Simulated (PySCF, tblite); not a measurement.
**C₇H₁₂GeO: geometry, infrared bands and NMR shifts**

Aim: predict the infrared bands and NMR shifts of C₇H₁₂GeO (`C[CH](C)[GeH2][c]1ccco1`).

The runs use tblite 0.8.0 and PySCF 2.14.0, with density-fitted response routines of our own; the level of theory stands in each step. All values are computed, except where a source is named. Atoms are numbered from 0 throughout.

### 1 Starting geometry

21 atoms, charge 0, multiplicity 1; geometry from: force field or distance geometry start.

Bonds of the start (Å): C0–C1 1.52, C1–C2 1.52, C1–Ge3 1.96, Ge3–C4 1.91, C4–C5 1.38, C5–C6 1.38, C6–C7 1.39, C7–O8 1.32, O8–C4 1.31, C0–H9 1.12, C0–H10 1.10, C0–H11 1.11, C1–H12 1.12, C2–H13 1.11, C2–H14 1.13, C2–H15 1.10, Ge3–H16 1.56, Ge3–H17 1.56, C5–H18 1.07, C6–H19 1.08, C7–H20 1.08.

### 2 Relaxing the molecule with GFN2-xTB

The job: settings as JSON, then the geometry in Å.

```
{"job": {"kind": "relax", "xc": "GFN2-xTB", "basis": "xTB"}, "charge": 0, "multiplicity": 1}
C     -1.479200    -0.504400    -1.607000
C     -1.829400    -0.461200    -0.125500
C     -2.077800     0.961200     0.356900
Ge    -0.365100    -1.243800     0.911100
C      1.229700    -0.220300     0.674500
C      2.121400    -0.370800    -0.371200
C      3.088900     0.599600    -0.172200
C      2.721200     1.282300     0.977400
O      1.605700     0.766100     1.448000
H     -2.340200    -0.098800    -2.194400
H     -0.583600     0.101900    -1.820100
H     -1.308700    -1.551700    -1.927000
H     -2.742100    -1.073500     0.070800
H     -2.337600     0.967700     1.431900
H     -2.944800     1.408600    -0.205000
H     -1.192900     1.602100     0.205700
H     -0.741300    -1.251400     2.425700
H     -0.119400    -2.710300     0.441700
H      2.080400    -1.087400    -1.168400
H      3.962100     0.787900    -0.778100
H      3.243900     2.112900     1.424400
```

The run is started by

```
$ OMP_NUM_THREADS=1 python probes_run.py task.json out
```

This one command runs all jobs of the session in turn.

The program printed:

```text
step      E/eV     max force
  0    -736.36030    1.943
  1    -736.52968    0.879
  2    -736.56478    0.414
  3    -736.58352    0.259
  4    -736.58981    0.262
  5    -736.59798    0.224
  6    -736.60390    0.223
  7    -736.60968    0.256
  8    -736.61373    0.170
  9    -736.61585    0.119
 10    -736.61716    0.116
 11    -736.61881    0.132
 12    -736.62115    0.168
 13    -736.62349    0.141
 14    -736.62525    0.119
 15    -736.62664    0.099
 16    -736.62793    0.076
 17    -736.62912    0.080
 18    -736.63023    0.084
 19    -736.63150    0.113
 20    -736.63318    0.119
 21    -736.63509    0.114
 22    -736.63657    0.099
 23    -736.63752    0.073
 24    -736.63822    0.078
 25    -736.63882    0.060
 26    -736.63932    0.045
 27    -736.63964    0.043
 28    -736.63989    0.035
 29    -736.64013    0.044
 30    -736.64034    0.038
 31    -736.64049    0.021
 32    -736.64058    0.018
 33    -736.64067    0.025
 34    -736.64077    0.032
 35    -736.64087    0.025
 36    -736.64095    0.016
 37    -736.64101    0.015
 38    -736.64106    0.024
 39    -736.64112    0.025
 40    -736.64118    0.022
 41    -736.64125    0.019
 42    -736.64131    0.017
 43    -736.64137    0.018
 44    -736.64142    0.017
 45    -736.64146    0.015
 46    -736.64149    0.013
 47    -736.64152    0.013
 48    -736.64156    0.014
 49    -736.64161    0.017
 50    -736.64166    0.020
 51    -736.64171    0.015
 52    -736.64173    0.010
 53    -736.64175    0.011
 54    -736.64178    0.014
 55    -736.64181    0.015
 56    -736.64185    0.013
 57    -736.64188    0.012
 58    -736.64190    0.012
 59    -736.64194    0.016
 60    -736.64198    0.018
 61    -736.64202    0.016
 62    -736.64205    0.012
 63    -736.64208    0.011
 64    -736.64211    0.012
 65    -736.64213    0.010
```

The steps of the relaxation: (not every step is listed)

| step | energy from step 0 (eV) | largest force (eV/Å) |
| --- | --- | --- |
| 0 | 0.0000 | 1.9432 |
| 1 | -0.1694 | 0.8787 |
| 2 | -0.2045 | 0.4139 |
| 3 | -0.2232 | 0.2595 |
| 4 | -0.2295 | 0.2620 |
| 5 | -0.2377 | 0.2237 |
| 6 | -0.2436 | 0.2228 |
| 7 | -0.2494 | 0.2559 |
| 8 | -0.2534 | 0.1704 |
| 13 | -0.2632 | 0.1414 |
| 18 | -0.2699 | 0.0844 |
| 23 | -0.2772 | 0.0730 |
| 28 | -0.2796 | 0.0349 |
| 33 | -0.2804 | 0.0252 |
| 38 | -0.2808 | 0.0239 |
| 43 | -0.2811 | 0.0181 |
| 48 | -0.2813 | 0.0141 |
| 53 | -0.2814 | 0.0111 |
| 58 | -0.2816 | 0.0122 |
| 60 | -0.2817 | 0.0180 |
| 61 | -0.2817 | 0.0155 |
| 62 | -0.2817 | 0.0123 |
| 63 | -0.2818 | 0.0108 |
| 64 | -0.2818 | 0.0117 |
| 65 | -0.2818 | 0.0100 |

Close pairs (by a distance rule), those that changed most:

| bond | before (Å) | after (Å) | change (Å) |
| --- | --- | --- | --- |
| Ge3–H16 | 1.561 | 1.502 | -0.058 |
| Ge3–H17 | 1.559 | 1.506 | -0.054 |
| C4–O8 | 1.309 | 1.354 | +0.045 |
| C1–Ge3 | 1.957 | 2.002 | +0.045 |
| C2–H14 | 1.126 | 1.090 | -0.036 |
| C0–H9 | 1.118 | 1.089 | -0.029 |
| C5–C6 | 1.385 | 1.413 | +0.029 |
| Ge3–C4 | 1.910 | 1.938 | +0.028 |

The next job starts from the end point, and lists it.

### 3 Vibrational analysis with GFN2-xTB

The job: settings as JSON, then the geometry in Å.

```
{"job": {"kind": "ir", "xc": "GFN2-xTB", "basis": "xTB"}, "charge": 0, "multiplicity": 1}
C     -1.553605    -0.499795    -1.603208
C     -1.868432    -0.454642    -0.113707
C     -2.110796     0.976035     0.348566
Ge    -0.367787    -1.270196     0.931670
C      1.286437    -0.335753     0.551655
C      2.240180    -0.400891    -0.424134
C      3.163458     0.635060    -0.155779
C      2.704301     1.259859     0.962026
O      1.574990     0.684242     1.394169
H     -2.372598    -0.076680    -2.183887
H     -0.651956     0.073811    -1.816330
H     -1.391664    -1.525462    -1.932480
H     -2.774300    -1.039797     0.070130
H     -2.362873     1.001931     1.408008
H     -2.927251     1.430507    -0.211708
H     -1.217245     1.580141     0.196095
H     -0.592482    -1.161751     2.413133
H     -0.185310    -2.724969     0.588740
H      2.273095    -1.105717    -1.231473
H      4.043518     0.878635    -0.715421
H      3.081398     2.092374     1.523465
```

The program printed:

```text
mode    cm-1     km/mol
  1      12.3      0.04
  2      36.4      0.04
  3      54.6      0.02
  4     153.6      0.42
  5     175.6      3.03
  6     203.0      0.13
  7     220.8      0.11
  8     241.4      0.97
  9     282.2      8.22
 10     330.0     15.40
 11     404.1     11.43
 12     431.8     71.70
 13     528.6      0.94
 14     587.2      1.92
 15     613.7     22.42
 16     637.2      2.51
 17     682.7    325.41
 18     768.4     13.51
 19     811.0    184.88
 20     818.4     22.66
 21     845.7      0.02
 22     859.5      0.63
 23     890.5      4.01
 24     927.9      1.79
 25     940.6      3.25
 26     989.2      0.96
 27    1027.7     13.06
 28    1034.2     33.02
 29    1080.6      4.88
 30    1111.0     13.49
 31    1136.3      0.63
 32    1167.9      2.62
 33    1169.9     38.13
 34    1215.4      5.45
 35    1243.7     17.69
 36    1302.0      0.05
 37    1362.7      2.99
 38    1408.8      3.71
 39    1420.0      1.25
 40    1435.6     15.03
 41    1488.7      0.12
 42    1498.8      2.31
 43    1499.6      4.18
 44    1505.8      3.27
 45    1557.6      7.23
 46    1943.8    306.63
 47    2017.6    483.88
 48    2922.3     46.55
 49    3000.4      2.43
 50    3001.8     25.15
 51    3004.0     97.72
 52    3007.7     54.90
 53    3012.4     36.81
 54    3014.3     27.89
 55    3159.2      0.24
 56    3161.4     27.02
 57    3182.1     27.21
```

The strongest bands and the atoms that carry them (share of the mass-weighted mode):

| cm⁻¹ | km/mol | atoms |
| --- | --- | --- |
| 432 | 71.7 | H16 35 %, H17 35 %, Ge3 13 % |
| 683 | 325.4 | H17 46 %, H16 36 % |
| 811 | 184.9 | H17 48 %, H16 47 % |
| 1944 | 306.6 | H17 64 %, H16 35 % |
| 2018 | 483.9 | H16 64 %, H17 34 % |
| 2922 | 46.5 | H12 93 % |
| 3004 | 97.7 | H15 32 %, H9 24 %, H14 21 % |
| 3008 | 54.9 | H13 44 %, H11 31 % |

### 4 Nuclear shieldings: PBE0/pcSseg-1

The job, as its differences from that of step 3:

```diff
@@ -1,2 +1,2 @@
-{"job": {"kind": "ir", "xc": "GFN2-xTB", "basis": "xTB"}, "charge": 0, "multiplicity": 1}
+{"job": {"kind": "nmr", "xc": "PBE0", "basis": "pcSseg-1"}, "charge": 0, "multiplicity": 1}
 C     -1.553605    -0.499795    -1.603208
```

Method: GIAO PBE0/pcSseg-1 NMR shielding, non-relativistic, gas phase.

The program printed:

```text
coarse grid: 78520 points
cycle   1  E = -2425.1281493472  dE =  6.497e-01  |g| = 9.845e-01  |ddm| = 4.237e+00
cycle   2  E = -2425.0792072260  dE =  4.894e-02  |g| = 1.067e+00  |ddm| = 1.188e+00
cycle   3  E = -2425.2294076670  dE = -1.502e-01  |g| = 1.315e-01  |ddm| = 7.309e-01
cycle   4  E = -2425.2320325172  dE = -2.625e-03  |g| = 6.394e-02  |ddm| = 1.140e-01
cycle   5  E = -2425.2326835265  dE = -6.510e-04  |g| = 1.488e-02  |ddm| = 4.712e-02
cycle   6  E = -2425.2327283174  dE = -4.479e-05  |g| = 5.891e-03  |ddm| = 1.824e-02
cycle   7  E = -2425.2327366684  dE = -8.351e-06  |g| = 7.820e-04  |ddm| = 5.393e-03
final grid: 167168 points
cycle   8  E = -2425.2328434326  dE =  1.140e-08  |g| = 1.016e-03  |ddm| = 2.979e-03
cycle   9  E = -2425.2328430212  dE =  4.114e-07  |g| = 1.659e-03  |ddm| = 2.275e-03
cycle  10  E = -2425.2328436698  dE = -6.486e-07  |g| = 2.309e-04  |ddm| = 1.482e-03
cycle  11  E = -2425.2328436811  dE = -1.127e-08  |g| = 4.057e-05  |ddm| = 2.102e-04
cycle  12  E = -2425.2328436813  dE = -2.583e-10  |g| = 7.954e-06  |ddm| = 3.561e-05
converged SCF energy = -2425.2328436813

GIAO shielding tensors (ppm)
atom      isotropic    diamagn.    paramagn.     s11        s22        s33       span
  0 C      165.830     248.716     -82.886    151.291    159.888    186.310     35.019
  1 C      164.521     250.388     -85.866    161.617    163.756    168.191      6.573
  2 C      164.990     248.277     -83.288    149.524    159.312    186.133     36.609
  3 Ge    1481.510    2755.089   -1273.579   1411.747   1465.979   1566.805    155.058
  4 C       30.770     260.207    -229.438    -42.313     27.739    106.882    149.194
  5 C       58.832     254.651    -195.819    -43.245     64.632    155.108    198.353
  6 C       70.114     258.654    -188.540    -18.510     65.886    162.966    181.477
  7 C       34.419     250.404    -215.985    -43.614     38.535    108.336    151.950
  8 O        9.856     398.703    -388.847   -128.373    -90.703    248.643    377.016
  9 H       30.575      30.120       0.455     25.833     27.629     38.262     12.428
 10 H       30.722      32.454      -1.732     25.354     31.763     35.049      9.695
 11 H       30.359      31.162      -0.804     25.513     28.129     37.434     11.921
 12 H       30.319      32.006      -1.687     26.724     27.335     36.896     10.172
 13 H       30.235      30.548      -0.313     25.319     28.129     37.257     11.938
 14 H       30.618      29.899       0.719     25.845     27.658     38.349     12.503
 15 H       30.930      32.093      -1.163     25.695     31.971     35.124      9.429
 16 H       27.274      29.751      -2.478     20.844     22.187     38.790     17.947
 17 H       27.313      30.157      -2.844     20.856     22.065     39.017     18.161
 18 H       24.675      33.424      -8.750     22.221     23.323     28.480      6.258
 19 H       24.992      30.994      -6.003     23.012     25.492     26.472      3.460
 20 H       23.867      29.273      -5.406     20.942     24.420     26.238      5.295
```

Run time: 54 s. Hardware: 1 thread of Arm Neoverse V1, shared host; peak memory 1 GiB.

The references, computed at this level on geometries of the same kind, shield at (ppm): ¹H TMS 31.72, ¹³C TMS 186.9, ¹⁷O H2O 336.1, ⁷³Ge GeMe4 1331. Their shielding less the atom's gives the shift. The references are single molecules in the gas phase, so shifts against H2O, NH3, PH3, H3PO4 or CFCl3 are not on the usual liquid scales and can be off by tens of ppm. Atoms listed in one row are averaged.

| atoms | environment | σ (ppm) | δ (ppm) |
| --- | --- | --- | --- |
| C4 | substituted aromatic carbon next to the ring oxygen | 30.8 | 156.2 |
| C7 | aromatic CH next to the ring oxygen | 34.4 | 152.5 |
| C5 | aromatic CH | 58.8 | 128.1 |
| C6 | aromatic CH | 70.1 | 116.8 |
| C1 | sp3 CH bonded to Ge | 164.5 | 22.4 |
| C0, C2 | methyl carbon | 165.4 | 21.5 |
| H20 | hydrogen on an aromatic CH next to the ring oxygen | 23.87 | 7.85 |
| H18 | hydrogen on an aromatic CH | 24.67 | 7.04 |
| H19 | hydrogen on an aromatic CH | 24.99 | 6.73 |
| H16, H17 | hydrogen on a germanium bonded to 2 C | 27.29 | 4.42 |
| H12 | hydrogen on an sp3 CH bonded to Ge | 30.32 | 1.40 |
| H9, H10, H11, H13, H14, H15 | hydrogen on a methyl carbon | 30.57 | 1.14 |
| Ge3 | germanium bonded to 2 C, 2 H | 1482 | -151 |
| O8 | aromatic ring oxygen | 9.9 | 326.2 |

Charges from the same density, by scheme (e):

| atoms | Mulliken | IAO | Hirshfeld | ESP fit |
| --- | --- | --- | --- | --- |
| C0, C2 | -0.22 | -0.41 | -0.12 | -0.60 |
| C1 | -0.58 | -0.31 | -0.09 | 0.44 |
| Ge3 | 0.57 | 0.62 | 0.33 | -0.03 |
| C4 | -0.13 | -0.10 | -0.04 | 0.21 |
| C5 | -0.13 | -0.21 | -0.09 | -0.26 |
| C6 | -0.17 | -0.23 | -0.09 | -0.27 |
| C7 | 0.16 | 0.00 | 0.01 | -0.08 |
| O8 | -0.37 | -0.23 | -0.06 | -0.16 |

Mayer bond orders: C0–C1 1.01, C1–C2 1.01, C1–Ge3 0.92, Ge3–C4 0.79, C4–C5 1.57, C5–C6 1.27, C6–C7 1.59, C7–O8 1.10, O8–C4 1.00.

Ring of atoms C4, C5, C6, C7, O8: NICS(0) -11.7, NICS(1) -10.8, NICS(1)zz -28.0 ppm (means of both faces).

### 5 What came out

```
                                                               quantity                                       value
                              strongest single infrared mode (GFN2-xTB)                       2018 cm⁻¹, 484 km/mol
                                           zero-point energy (GFN2-xTB)                              103.7 kcal/mol
¹³C shifts against TMS (PBE0/pcSseg-1, means over atoms taken as alike)  156.2, 152.5, 128.1, 116.8, 22.4, 21.5 ppm
 ¹H shifts against TMS (PBE0/pcSseg-1, means over atoms taken as alike)      7.85, 7.04, 6.73, 4.42, 1.40, 1.14 ppm
                              ⁷³Ge shifts against GeMe4 (PBE0/pcSseg-1)                                    -151 ppm
                                 ¹⁷O shifts against H2O (PBE0/pcSseg-1)                                   326.2 ppm
```

In words: Over 65 steps the energy fell by 0.282 eV; of the close pairs, Ge3–H16 changed most, 1.561 to 1.502 Å. No mode is imaginary among the 57: a minimum at this level. The strongest single mode, at 2018 cm⁻¹, moves mainly H16 and H17. GFN2-xTB is a fitted tight-binding method: band positions and strengths are rough. Its intensities can rank the bands wrongly. At PBE0/pcSseg-1: Shielding is most anisotropic at O8 (span 377 ppm, paramagnetic term -389 ppm). NICS(1)zz of -28 ppm above the planar ring from C4 marks a diatropic (aromatic) ring current. Spin-orbit coupling is left out, which matters for shieldings and couplings at and beside the heavy atoms.
